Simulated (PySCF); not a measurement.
# [HfS2]-: doublet, from a side-on start

Where does doublet [HfS2]- go from a side-on start, is the end point a minimum, and what are its modes, charges and moments?

Method: B3LYP, basis Hf def2-SVPD with ECP60, S def2-SVPD, scalar-relativistic core potentials, no spin–orbit coupling, density fitting; program: PySCF 2.14.0.

### 1 Starting geometry

3 atoms, charge -1, spin multiplicity 2.

Bond lengths: Hf1–S2 2.601 Å, Hf1–S3 2.601 Å, S2–S3 2.000 Å. Angles: S2–Hf1–S3 45.2°, Hf1–S2–S3 67.4°, Hf1–S3–S2 67.4°.

```xyz
3
charge -1 multiplicity 2
Hf    0.0000    0.0000   -0.6295
S     1.0000    0.0000    1.7716
S    -1.0000    0.0000    1.7716
```

### 2 Relaxing the doublet from the side-on start

The steps below are one call of a driver around PySCF. For each, scf.py gives the equivalent set-up of the SCF; relaxations use the driver's own optimiser. Before each start the driver seeks the lowest SCF state from one or more starting densities and follows internal instabilities, so scf.py alone need not reach the same state.

The program finds C2v symmetry in the start, which this walk keeps.

Input file scf.py:

```python
from pyscf import gto, scf, dft
mol = gto.M(atom='''
Hf     0.000000     0.000000    -0.629525
S      1.000000    -0.000000     1.771559
S     -1.000000     0.000000     1.771559''',
    basis={'Hf': 'def2-SVPD', 'S': 'def2-SVPD'},
    ecp={'Hf': 'def2-SVPD'},
    charge=-1, spin=1)
mf = dft.UKS(mol, xc='B3LYP')
mf.grids.atom_grid = (50, 194)
aux = {'Hf': 'def2-universal-JKFIT', 'S': 'def2-universal-JKFIT'}
mf = mf.density_fit(auxbasis=aux)
mf.kernel()
```

The runs that follow: Is it a minimum? Harmonic modes.

What does the calculation give? Wanted: minimum; geometry; wavenumbers; dipole moment; highest occupied, lowest empty level; polar-tensor charge of Hf1; zero-point energy; ⟨S²⟩.

**Answer**, as computed:

| quantity | value |
| --- | --- |
| minimum | doublet, C2v |
| geometry | Hf–S 2.516 Å (×2), S–S 2.143 Å; Hf–S–S 64.8° (×2), S–Hf–S 50.4° |
| wavenumbers (cm⁻¹) | 151 (b2), 281 (a1), 475 (a1) |
| dipole moment (centre of mass) | 2.73 D |
| highest occupied, lowest empty level (either spin) | 0.37, 2.11 eV |
| polar-tensor charge of Hf1 | -0.08 e |
| zero-point energy | 5.4 kJ/mol |
| entropy at 298.15 K | 311.2 J/(mol K) |
| ⟨S²⟩ | 0.849 |

What this shows: The side-on start keeps its C2v symmetry and ends in a minimum. In the infrared the band at 281 cm⁻¹ (a1) leads. Most of the spin sits on Hf1 (Mulliken spin 1.10, against 1 for the whole molecule). Only this shape and spin were tried, so other structures or states may lie lower. A highest occupied level above zero is common for anions with such functionals; it warns that the extra electron is poorly described. One determinant may miss the lowest occupation of an open d or f shell. A two-component treatment could change these values noticeably.

Run times: of two of the runs behind this (PySCF; inputs of 3 atoms), the shorter took 8.8 s of wall time and the longer 29 s, on 4 threads (processor not recorded).
